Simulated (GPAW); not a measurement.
Write an ASE script for GPAW 26.7.0 that does the following.

```yaml
Task: relaxation of cell and atoms
Functional: PBE
Potentials_or_basis: GPAW PAW data sets (gpaw-data 1.2.1)
Cutoff: 800 eV
Basis: pw
k_mesh: 10 × 10 × 10
Occupations: fermi-dirac, width 0.05 eV
Spin: no spin polarisation
Maxiter: 150
Optimizer: BFGS
Fmax: 0.02 eV/Å
Max_steps: 60
Convergence: density=1e-05 forces=0.0001
```

The structure of RhN lies in RhN.xyz:

```xyz
2
Lattice="2.6663967600 0.0000000000 0.0000000000 0.0000000000 2.6663967600 0.0000000000 0.0000000000 0.0000000000 2.6663967600" Properties=species:S:1:pos:R:3 pbc="T T T"
Rh     0.0000000000      0.0000000000      0.0000000000
N      1.3331983800      1.3331983800      1.3331983800
```

The cell comes from a database or a generator and needn't be the stable form of this composition.

One way to write it, as run:

run.py

```python
from ase.filters import FrechetCellFilter
from ase.io import read, write
from ase.optimize import BFGS
from gpaw import GPAW, PW

atoms = read('RhN.xyz')

calc = GPAW(mode=PW(800),
            xc='PBE',
            kpts={'size': (10, 10, 10), 'gamma': True},
            occupations={'name': 'fermi-dirac', 'width': 0.05},
            nbands=20,
            convergence={'density': 1e-05, 'forces': 0.0001},
            maxiter=150,
            txt='gpaw.txt')
atoms.calc = calc
opt = BFGS(FrechetCellFilter(atoms), trajectory='relax.traj', logfile='-')
done = opt.run(fmax=0.02, steps=60)
calc.write('gs.gpw')
write('result.traj', atoms)
print('Converged:', done)
print('Cell:', atoms.cell.cellpar().round(4))
print('Volume:', round(atoms.get_volume(), 4))
print(atoms.get_scaled_positions().round(5))
```

Potentials or basis: GPAW PAW data sets (gpaw-data 1.2.1), pw.

Run with:

```sh
$ OMP_NUM_THREADS=1 python run.py
```

Results of the run:

| Property | Result |
| --- | --- |
| Relaxed volume | 10.03 Å³/atom |
| Relaxed cell | a = 2.717 Å, b = 2.717 Å, c = 2.717 Å, α = 90.00°, β = 90.00°, γ = 90.00° |
| Space group after relaxing (to 0.05 Å) | Pm-3m (No. 221) |
| Energy gained by relaxing | 30.0 meV/atom |
| Ionic steps | 4 |
| Pressure after relaxing | 0.0 GPa |
| Band gap on the k mesh | none (metal or under the smearing width) |

Caveat: the real-space grid changes only in steps as the cell moves.

Wall time 86 s on 1 thread of Arm Neoverse V1, on a shared host, peak memory 0.23 GiB.
